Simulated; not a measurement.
# As: one candidate of a structure search, part 4 of 4

Where does this trial cell of As go when cell and atoms are let free?

DFT PBE, scalar-relativistic, plane waves, PAW. The steps go on from the part before.

### 5 Variant: occupations.method methfessel_paxton, occupations.width 0.3

Contents of input.yaml:

```yaml
crystal:
  lattice:
    - [3.3429705425, 0.0, 0.0]
    - [0.0, 3.3247693812, 0.0]
    - [0.0, 0.0, 4.125146276]
  atoms:
    - { symbol: As, position: [0.0, 0.0, 0.6453001924] }
    - { symbol: As, position: [0.5, 0.5, 0.3546998076] }
basis:
  ecutwfc: 420
kpoints:
  mp_grid: { grid: [20, 12, 16] }
hamiltonian:
  xc: pbe
scf:
  occupations: { method: methfessel_paxton, width: 0.3 }
output:
  forces: true
  eigenvalues: true
  stress: true
```

The run is started by

```bash
$ dft run input.yaml --threads 1 --pin off --max-ram 2560MiB --backend cpu --events-out ev --progress --plain --runs-dir out
```

The log of the run, cut to the lines that bear on the results:

```text
Warning: RAYON_NUM_THREADS=1 ignored (pool sized by the plan → 1); use --threads N
[...]
Pseudopotentials: kind: paw
Pseudopotential: As, paw, valence charge 15, recommended cutoff 420 eV (normal), As.paw
Functional definition: PBE
[...]
Crystal: 2 atoms, lattice volume = 45.849 Å³
Basis set: ecut = 420 eV, 901 PW (Γ), exchange–correlation on 48×48×60 points (8 copies of the dense FFT grid, shifted against one another)
[...]
--- Stress (GPa, compression-positive) ---
       -0.094539       0.000000       0.000000
        0.000000      -0.033065       0.000000
        0.000000       0.000000       0.053425
  P = ⅓ Tr σ = -0.0247 GPa (-0.247 kbar)
--- Band table (eV; the first three rows and the last of 693) ---
  k-point 0: bands = ["-26.5820", "-26.5703", "-26.5167", "-26.5155", "-26.5108", "-26.4970", "-26.4803", "-26.4747", "-26.4730", "-26.4730", "-5.1335", "2.3699", "7.3157", "7.6601", "7.7725", "9.9350", "13.9235", "15.1241", "15.1695"]
[...]
```

Run time: 60 s. Hardware: 1 thread of Arm Neoverse N1, shared host; peak memory 0.68 GiB.

```
    run     ending        energy change  pressure (GPa)  gap (eV)  force (eV/Å)  cycles    time
 step 4  converged                    0             0.0      0.00          0.00       -  21 min
variant  converged  +0.6 meV/atom (σ→0)             0.0      0.00          0.01       8    60 s
```

Changing the smearing moves the energy by +0.6 meV/atom (σ→0 values).

### 6 Relaxing again on a mesh for the new cell

Contents of input.yaml:

```yaml
crystal:
  lattice:
    - [3.3429705425, 0.0, 0.0]
    - [0.0, 3.3247693812, 0.0]
    - [0.0, 0.0, 4.125146276]
  atoms:
    - { symbol: As, position: [0.0, 0.0, 0.6453001924] }
    - { symbol: As, position: [0.5, 0.5, 0.3546998076] }
basis:
  ecutwfc: 420
kpoints:
  mp_grid: { grid: [16, 16, 14] }
hamiltonian:
  xc: pbe
scf:
  occupations: { method: gaussian, width: 0.1 }
output:
  forces: true
  stress: true
  eigenvalues: true
relax:
  adjacent_minimum: "off"
  f_tol: 0.01
  max_steps: 80
  cell: { stress_tol: 0.05 }
```

The run is started by

```bash
$ dft run input.yaml --threads 1 --pin off --max-ram 2560MiB --backend cpu --events-out ev --progress --plain --runs-dir out
```

The log of the run:

```text
Warning: RAYON_NUM_THREADS=1 ignored (pool sized by the plan → 1); use --threads N
[... 8 set-up lines as earlier in the session ...]
Crystal: 2 atoms, lattice volume = 45.849 Å³
Basis set: ecut = 420 eV, 901 PW (Γ), exchange–correlation on 48×48×60 points (8 copies of the dense FFT grid, shifted against one another)
Bands: 19, of which v1, the nominal top of the filled ones, is band 15 counted from 1 (14 counted from 0)
[... 1 set-up line as earlier in the session ...]
Space group: Pmmn (ITA 59), of the structure as read, at distance tolerance 3.6e-5 Å
k-points: 648 of 3584
[... 6 set-up lines as earlier in the session ...]
SCF iter   1: F=—  HF=-9711.577698 eV  |F-HF|=—  |Δ(HF+E_count)|=         —  Δρ=2.07e-3  dr2=9.60e-4  ethr=1.77e-3  ⟨swp⟩=5.2  Hψ=55013  notcnv=0
preconditioner: auto → Kerker (q_TF=auto, 2.542 Å⁻¹)  [metal: Δε(μ)=0.005 eV  Ē_g=9.910 eV  σ=0.100 eV  W_gap=0.03  n_scr=14 (ndim 8)  ℏωp=17.3 eV  f_vac=0.000  D(μ)=1.23/eV (n_scr^D=6)]
SCF iter   2: F=—  HF=-9711.578169 eV  |F-HF|=—  |Δ(HF+E_count)|=   4.72e-4  Δρ=1.32e-3  dr2=4.30e-4  ethr=3.20e-6  ⟨swp⟩=2.3  Hψ=27552  notcnv=0
SCF iter   3: F=—  HF=-9711.578692 eV  |F-HF|=—  |Δ(HF+E_count)|=   5.22e-4  Δρ=2.60e-4  dr2=3.07e-5  ethr=1.43e-6  ⟨swp⟩=2.0  Hψ=21969  notcnv=0
SCF iter   4: F=—  HF=-9711.578650 eV  |F-HF|=—  |Δ(HF+E_count)|=   4.23e-5  Δρ=1.41e-4  dr2=8.90e-6  ethr=1.02e-7  ⟨swp⟩=2.0  Hψ=21965  notcnv=0
SCF iter   5: F=—  HF=-9711.578669 eV  |F-HF|=—  |Δ(HF+E_count)|=   1.97e-5  Δρ=4.74e-5  dr2=1.54e-6  ethr=2.97e-8  ⟨swp⟩=2.0  Hψ=21970  notcnv=0
SCF iter   6: F=—  HF=-9711.578668 eV  |F-HF|=—  |Δ(HF+E_count)|=   7.33e-7  Δρ=2.13e-5  dr2=2.84e-7  ethr=5.13e-9  ⟨swp⟩=2.0  Hψ=21964  notcnv=0
SCF iter   7: F=-9711.578668 eV  HF=-9711.578668 eV  |F-HF|=8.28e-8  |Δ(HF+E_count)|=   1.97e-7  Δρ=8.81e-6  dr2=3.10e-8  ethr=3.33e-10  ⟨swp⟩=4.4  Hψ=45368  notcnv=0
SCF 1 converged in 7 iterations: F = -9711.578668 eV  dr2 = 3.10e-8
relax step   1: F+E_penalty+E_count = -9711.57866815 eV  Δ(F+E_penalty+E_count) = +0.000e0 eV  max|allowed force component| = 4.881e-2 eV/Å  Δτ_max = 0.0000 Å  P = +0.098 GPa  Ω = 45.849 Å³  (7 SCF iters, dr2 threshold 1.00e-7 eV, accepted)
Crystal: 2 atoms, lattice volume = 45.658 Å³
Basis set: ecut = 420 eV, 897 PW (Γ), exchange–correlation on 48×48×60 points (8 copies of the dense FFT grid, shifted against one another)
[... 2 set-up lines as earlier in the session ...]
iter 1 solved again at ethr=3.32e-7 eV; its pass at ethr=3.10e-3 eV (dr2=9.97e-5 eV) is discarded
SCF iter   1: F=—  HF=-9711.579209 eV  |F-HF|=—  |Δ(HF+E_count)|=         —  Δρ=6.47e-4  dr2=9.82e-5  ethr=3.32e-7  ⟨swp⟩=2.1  Hψ=68473  notcnv=0
preconditioner: auto → Kerker (q_TF=auto, 2.544 Å⁻¹)  [metal: Δε(μ)=0.004 eV  Ē_g=9.900 eV  σ=0.100 eV  W_gap=0.02  n_scr=14 (ndim 8)  ℏωp=17.4 eV  f_vac=0.000  D(μ)=1.16/eV (n_scr^D=6)]
SCF iter   2: F=—  HF=-9711.579218 eV  |F-HF|=—  |Δ(HF+E_count)|=   9.09e-6  Δρ=3.88e-4  dr2=3.97e-5  ethr=3.27e-7  ⟨swp⟩=1.0  Hψ=12312  notcnv=0
SCF iter   3: F=—  HF=-9711.579217 eV  |F-HF|=—  |Δ(HF+E_count)|=   5.74e-7  Δρ=5.01e-5  dr2=9.40e-7  ethr=1.32e-7  ⟨swp⟩=2.6  Hψ=20384  notcnv=0
SCF iter   4: F=—  HF=-9711.579216 eV  |F-HF|=—  |Δ(HF+E_count)|=   7.81e-7  Δρ=3.26e-5  dr2=2.64e-7  ethr=5.71e-10  ⟨swp⟩=5.1  Hψ=57753  notcnv=0
SCF iter   5: F=-9711.579217 eV  HF=-9711.579217 eV  |F-HF|=3.71e-10  |Δ(HF+E_count)|=   1.48e-7  Δρ=6.03e-6  dr2=2.48e-8  ethr=5.71e-10  ⟨swp⟩=5.0  Hψ=51011  notcnv=0
SCF 2 converged in 5 iterations: F = -9711.579217 eV  dr2 = 2.48e-8
relax step   2: F+E_penalty+E_count = -9711.57921661 eV  Δ(F+E_penalty+E_count) = -5.485e-4 eV  max|allowed force component| = 1.527e-2 eV/Å  Δτ_max = 0.0106 Å  P = +0.043 GPa  Ω = 45.658 Å³  energy of the carried Pulay correction = +2.551e-5 eV  (5 SCF iters, dr2 threshold 1.71e-7 eV, accepted)
Crystal: 2 atoms, lattice volume = 45.823 Å³
iter 1 solved again at ethr=3.27e-8 eV; its pass at ethr=3.10e-3 eV (dr2=9.81e-6 eV) is discarded
SCF iter   1: F=—  HF=-9711.579295 eV  |F-HF|=—  |Δ(HF+E_count)|=         —  Δρ=2.11e-4  dr2=1.10e-5  ethr=3.27e-8  ⟨swp⟩=2.5  Hψ=67103  notcnv=0
preconditioner: auto → Kerker (q_TF=auto, 2.542 Å⁻¹)  [metal: Δε(μ)=0.002 eV  Ē_g=9.895 eV  σ=0.100 eV  W_gap=0.01  n_scr=14 (ndim 8)  ℏωp=17.3 eV  f_vac=0.000  D(μ)=1.18/eV (n_scr^D=6)]
SCF iter   2: F=—  HF=-9711.579304 eV  |F-HF|=—  |Δ(HF+E_count)|=   8.96e-6  Δρ=1.20e-4  dr2=3.92e-6  ethr=3.27e-8  ⟨swp⟩=1.0  Hψ=12312  notcnv=0
SCF iter   3: F=—  HF=-9711.579304 eV  |F-HF|=—  |Δ(HF+E_count)|=   6.92e-7  Δρ=1.60e-5  dr2=1.00e-7  ethr=1.31e-8  ⟨swp⟩=2.7  Hψ=18293  notcnv=0
SCF iter   4: F=-9711.579303 eV  HF=-9711.579304 eV  |F-HF|=2.59e-9  |Δ(HF+E_count)|=   2.00e-8  Δρ=7.07e-6  dr2=1.67e-8  ethr=6.09e-11  ⟨swp⟩=4.4  Hψ=47800  notcnv=0
SCF 3 converged in 4 iterations: F = -9711.579303 eV  dr2 = 1.67e-8
relax step   3: F+E_penalty+E_count = -9711.57930350 eV  Δ(F+E_penalty+E_count) = -8.689e-5 eV  max|allowed force component| = 2.017e-3 eV/Å  Δτ_max = 0.0037 Å  P = -0.007 GPa  Ω = 45.823 Å³  energy of the carried Pulay correction = +3.492e-6 eV  (4 SCF iters, dr2 threshold 1.83e-8 eV, accepted)
Crystal: 2 atoms, lattice volume = 45.880 Å³
iter 1 solved again at ethr=8.25e-9 eV; its pass at ethr=3.10e-3 eV (dr2=2.47e-6 eV) is discarded
SCF iter   1: F=—  HF=-9711.579313 eV  |F-HF|=—  |Δ(HF+E_count)|=         —  Δρ=9.17e-5  dr2=2.27e-6  ethr=8.25e-9  ⟨swp⟩=3.2  Hψ=70347  notcnv=0
preconditioner: auto → Kerker (q_TF=auto, 2.542 Å⁻¹)  [metal: Δε(μ)=0.008 eV  Ē_g=9.894 eV  σ=0.100 eV  W_gap=0.04  n_scr=14 (ndim 8)  ℏωp=17.3 eV  f_vac=0.000  D(μ)=1.19/eV (n_scr^D=6)]
SCF iter   2: F=—  HF=-9711.579323 eV  |F-HF|=—  |Δ(HF+E_count)|=   9.71e-6  Δρ=5.36e-5  dr2=8.46e-7  ethr=7.57e-9  ⟨swp⟩=1.0  Hψ=12312  notcnv=0
SCF iter   3: F=—  HF=-9711.579323 eV  |F-HF|=—  |Δ(HF+E_count)|=   3.93e-8  Δρ=8.78e-6  dr2=4.88e-8  ethr=2.82e-9  ⟨swp⟩=3.0  Hψ=20109  notcnv=0
SCF iter   4: F=—  HF=-9711.579323 eV  |F-HF|=—  |Δ(HF+E_count)|=   1.40e-9  Δρ=3.91e-6  dr2=9.96e-9  ethr=1.63e-10  ⟨swp⟩=2.0  Hψ=22017  notcnv=0
SCF iter   5: F=-9711.579323 eV  HF=-9711.579323 eV  |F-HF|=4.02e-10  |Δ(HF+E_count)|=   1.92e-9  Δρ=1.17e-6  dr2=9.98e-10  ethr=2.29e-11  ⟨swp⟩=4.0  Hψ=43252  notcnv=0
SCF 4 converged in 5 iterations: F = -9711.579323 eV  dr2 = 9.98e-10
relax step   4: F+E_penalty+E_count = -9711.57932258 eV  Δ(F+E_penalty+E_count) = -1.909e-5 eV  max|allowed force component| = 2.528e-3 eV/Å  Δτ_max = 0.0011 Å  P = +0.011 GPa  Ω = 45.880 Å³  energy of the carried Pulay correction = -4.068e-6 eV  (5 SCF iters, dr2 threshold 6.87e-9 eV, accepted)
[... 1 set-up line as earlier in the session ...]
iter 1 solved again at ethr=2.81e-8 eV; its pass at ethr=3.10e-3 eV (dr2=8.42e-6 eV) is discarded
SCF iter   1: F=—  HF=-9711.579316 eV  |F-HF|=—  |Δ(HF+E_count)|=         —  Δρ=5.22e-6  dr2=1.53e-9  ethr=2.81e-8  ⟨swp⟩=2.9  Hψ=83412  notcnv=0
SCF iter   2: F=—  HF=-9711.579326 eV  |F-HF|=—  |Δ(HF+E_count)|=   1.01e-5  Δρ=2.75e-6  dr2=8.10e-10  ethr=5.11e-12  ⟨swp⟩=2.3  Hψ=22352  notcnv=0
SCF iter   3: F=—  HF=-9711.579326 eV  |F-HF|=—  |Δ(HF+E_count)|=   2.91e-8  Δρ=3.88e-7  dr2=1.17e-10  ethr=2.70e-12  ⟨swp⟩=2.9  Hψ=20894  notcnv=0
SCF iter   4: F=—  HF=-9711.579326 eV  |F-HF|=—  |Δ(HF+E_count)|=  2.18e-11  Δρ=2.26e-7  dr2=3.43e-11  ethr=1.00e-12  ⟨swp⟩=2.0  Hψ=22029  notcnv=0
SCF iter   5: F=-9711.579326 eV  HF=-9711.579326 eV  |F-HF|=1.09e-11  |Δ(HF+E_count)|=  2.73e-11  Δρ=8.83e-8  dr2=4.76e-12  ethr=1.00e-12  ⟨swp⟩=5.0  Hψ=51060  notcnv=0
SCF 5 converged in 5 iterations: F = -9711.579326 eV  dr2 = 4.76e-12
relax step   5: F+E_penalty+E_count = -9711.57932639 eV  Δ(F+E_penalty+E_count) = -3.803e-6 eV  max|allowed force component| = 2.529e-3 eV/Å  Δτ_max = 0.0000 Å  P = +0.012 GPa  Ω = 45.880 Å³  stress off target by 3.68e-2 GPa  SCF on the basis re-selected at this cell (its energy is not comparable with the rows above)  (5 SCF iters)
basis re-selected at this cell: Δ(F+E_penalty+E_count) = -3.803e-6 eV, ΔP = +0.000 GPa vs the last step (what re-selecting the basis moved, of the pressure what is left beyond the Pulay correction that the steps carried, after the strain that the cell walked since its last selection, with what the two solves' SCF thresholds leave and, on support functions, any second-order correction that the steps lacked; it is no measure of the basis error at this ecutwfc). This SCF's stress stands 3.68e-2 GPa from its target on what of the cell is left free (relax.cell.stress_tol is 5.00e-2 GPa) and its largest allowed force component is 2.53e-3 eV/Å (relax.f_tol is 1.00e-2 eV/Å): within both
SCF converged after 5 iterations
Free energy (F): -9711.579326 eV
Harris-Foulkes:  -9711.579326 eV  (|F-HF|=1.09e-11)
Internal energy: -9711.573372 eV  (E = F + TS)
E sigma→0 (E₀):  -9711.576349 eV
Entropy (-TS):   -0.005954 eV (-2.977 meV/atom)
Fermi energy:    9.226275 eV
--- Per-component energies (eV) ---
  E_band       = -495.639591
  E_kinetic    = 203.771043
  E_local      = -3563.223737  (includes V_loc(G=0)·N_el)
  E_nonlocal   = -1341.724706
  E_hartree    = 1948.239550
  E_xc         = -157.843072
  E_vxc        = -157.566595  (∫ρ·V_xc dr)
  E_paw        = -3668.748680  (= ΣΔE_a)
  E_vpaw       = 466.625386  (= ΣTr[D̂ρ^β])
  E_aug_tail   = 0.000017  (compensation charges beyond the density's cutoff)
  E_ewald      = -3132.043786
  E_smearing   = -0.005954  (= −TS)
  E_closure    = -0.000000  (closes the sum)
  Σ components = -9711.579326   (vs F -9711.579326, Δ=0.00e0)
--- Forces (eV/Å), atoms counted from 1 ---
  atom   1  As     0.00000000     0.00000000     0.00252935
  atom   2  As    -0.00000000     0.00000000    -0.00252935
  max |Σ_I F_I| component: 0.00e0 eV/Å
--- Stress (GPa, compression-positive) ---
       -0.001162       0.000000       0.000000
        0.000000      -0.000416       0.000000
        0.000000       0.000000       0.036752
  P = ⅓ Tr σ = 0.0117 GPa (0.117 kbar)
--- Band table (eV; the first three rows and the last of 648) ---
  k-point 0: bands = ["-26.5876", "-26.5773", "-26.5212", "-26.5212", "-26.5189", "-26.5014", "-26.4889", "-26.4780", "-26.4780", "-26.4761", "-5.1390", "2.3108", "7.2314", "7.7642", "7.7644", "9.9941", "13.9495", "15.1134", "15.1136"]
  k-point 1: bands = ["-26.5876", "-26.5772", "-26.5211", "-26.5211", "-26.5190", "-26.5014", "-26.4889", "-26.4780", "-26.4780", "-26.4761", "-5.1205", "2.1995", "7.3180", "7.7805", "7.7808", "10.0607", "13.9751", "15.0363", "15.0364"]
  k-point 2: bands = ["-26.5876", "-26.5772", "-26.5210", "-26.5210", "-26.5190", "-26.5013", "-26.4889", "-26.4782", "-26.4782", "-26.4760", "-5.0672", "1.9072", "7.5399", "7.8273", "7.8275", "10.2367", "14.0494", "14.8267", "14.8268"]
  k-point 647: bands = ["-26.5461", "-26.5461", "-26.5309", "-26.5309", "-26.5279", "-26.5279", "-26.4815", "-26.4815", "-26.4775", "-26.4775", "0.0084", "0.0084", "3.9079", "3.9079", "8.0612", "8.0612", "9.7655", "9.7655", "22.4909"]
--- Relaxed structure (4 steps of the walk, 4 accepted, 1 SCFs on fresh bases) ---
  F+E_penalty+E_count = -9711.57932639 eV   max|allowed force component| = 2.529e-3 eV/Å   (the final SCF, on the basis selected at the relaxed cell)
  cell:  # Å, volume = 45.8800 Å³
    - [3.3262011629918544, 0.0, 0.0]
    - [0.0, 3.326159658019728, 0.0]
    - [0.0, 0.0, 4.146979623328139]
  atoms:
    - { symbol: As, position: [0.0, 0.0, 0.6466926731307432] }
    - { symbol: As, position: [0.49999999999999994, 0.49999999999999994, 0.35330732686925687] }
```

Wall time 4.3 min (1 thread of Arm Neoverse N1, shared host); peak memory 0.72 GiB.

Relaxation path:

| step | energy from step 1 (eV/cell) | largest force component (eV/Å) | pressure (GPa) | volume (Å³) |
| --- | --- | --- | --- | --- |
| 1 | 0.0000 | 0.0488 | 0.10 | 45.85 |
| 2 | -0.0005 | 0.0153 | 0.04 | 45.66 |
| 3 | -0.0006 | 0.0020 | -0.01 | 45.82 |
| 4 | -0.0007 | 0.0025 | 0.01 | 45.88 |
| 5 | -0.0007 | 0.0025 | 0.01 | 45.88 |

Step 1 is the start. Step 5 repeats the geometry before it on a plane-wave basis chosen anew for that cell, so its energy need not be comparable with the rows above.

|  | before | after | change |
| --- | --- | --- | --- |
| a (Å) | 3.343 | 3.326 | -0.5 % |
| b (Å) | 3.325 | 3.326 | 0.0 % |
| c (Å) | 4.125 | 4.147 | +0.5 % |
| volume (Å³/atom) | 22.92 | 22.94 | +0.1 % |
| shortest distance (Å) | 2.645 | 2.648 | +0.1 % |
| space group (0.01 Å) | Pmmn | P4/nmm | changed |

### 7 Changing settings: mp_grid.shift [0.5, 0.5, 0.5]

Contents of input.yaml:

```yaml
crystal:
  lattice:
    - [3.326201163, 0.0, 0.0]
    - [0.0, 3.326159658, 0.0]
    - [0.0, 0.0, 4.1469796233]
  atoms:
    - { symbol: As, position: [0.0, 0.0, 0.6466926731] }
    - { symbol: As, position: [0.5, 0.5, 0.3533073269] }
basis:
  ecutwfc: 420
kpoints:
  mp_grid: { grid: [16, 16, 14], shift: [0.5, 0.5, 0.5] }
hamiltonian:
  xc: pbe
scf:
  occupations: { method: gaussian, width: 0.1 }
output:
  forces: true
  eigenvalues: true
  stress: true
```

The run is started by

```bash
$ dft run input.yaml --threads 1 --pin off --max-ram 2560MiB --backend cpu --events-out ev --progress --plain --runs-dir out
```

The log of the run, cut to the lines that bear on the results:

```text
Warning: 8 symmetry operations that the atoms keep within the bar at which the run's group was sought (crystal.symmetry.tolerance 1.0e-5, or twice it) were not taken beside the 8 unitary ones that the detection took (of a slab, those that keep its plane). If the more symmetric cell is [...]
Warning: RAYON_NUM_THREADS=1 ignored (pool sized by the plan → 1); use --threads N
[...]
[... 3 set-up lines as earlier in the session ...]
[...]
Crystal: 2 atoms, lattice volume = 45.880 Å³
[...]
Fermi energy:    9.242150 eV
[...]
--- Forces (eV/Å), atoms counted from 1 ---
  atom   1  As     0.00000000     0.00000000    -0.02353735
  atom   2  As     0.00000000     0.00000000     0.02353735
[...]
--- Stress (GPa, compression-positive) ---
       -0.067617       0.000000       0.000000
        0.000000      -0.066511       0.000000
        0.000000       0.000000       0.056354
  P = ⅓ Tr σ = -0.0259 GPa (-0.259 kbar)
--- Band table (eV; the first three rows and the last of 448) ---
  k-point 0: bands = ["-26.5871", "-26.5764", "-26.5221", "-26.5209", "-26.5187", "-26.5006", "-26.4877", "-26.4803", "-26.4776", "-26.4735", "-5.1078", "2.2567", "7.2492", "7.6794", "7.6933", "10.2000", "14.0968", "14.9195", "15.0536"]
[...]
```

Wall time 33 s (1 thread of Arm Neoverse N1, shared host); peak memory 0.54 GiB.

```
    run     ending  energy change  pressure (GPa)  gap (eV)  force (eV/Å)  cycles     time
 step 6  converged              0             0.0      0.00          0.00       -  4.3 min
variant  converged  -1.4 meV/atom             0.0      0.00          0.02       7     33 s
```

Changing the k-point mesh moves the energy by -1.4 meV/atom, and the largest force goes from 0.00 to 0.02 eV/Å. Sampling errors of the energy have no fixed sign.

### 8 Results

This closing draws on all 4 parts. Changes of volume or cell count from the first structure of part 1.

```
                              quantity                                                                      value
symmetry at the end (tolerance 0.05 Å)                                               space group P4/nmm (No. 129)
                     conventional cell  a = 3.326 Å, b = 3.326 Å, c = 4.147 Å, α = 90.00°, β = 90.00°, γ = 90.00°
                                volume                                                              22.94 Å³/atom
        energy over the standard state                                                              +0.35 eV/atom
                       gap on the mesh                                                               none (metal)
```

In words: The symmetry goes from space group Pmmn (No. 59) to space group P4/nmm (No. 129), and the volume per atom grows by 12.1 % from the first guess. It lies above the element's standard state, so it is metastable at best. No finished test with a distortion of lower symmetry is shown, so the end may be a saddle point.
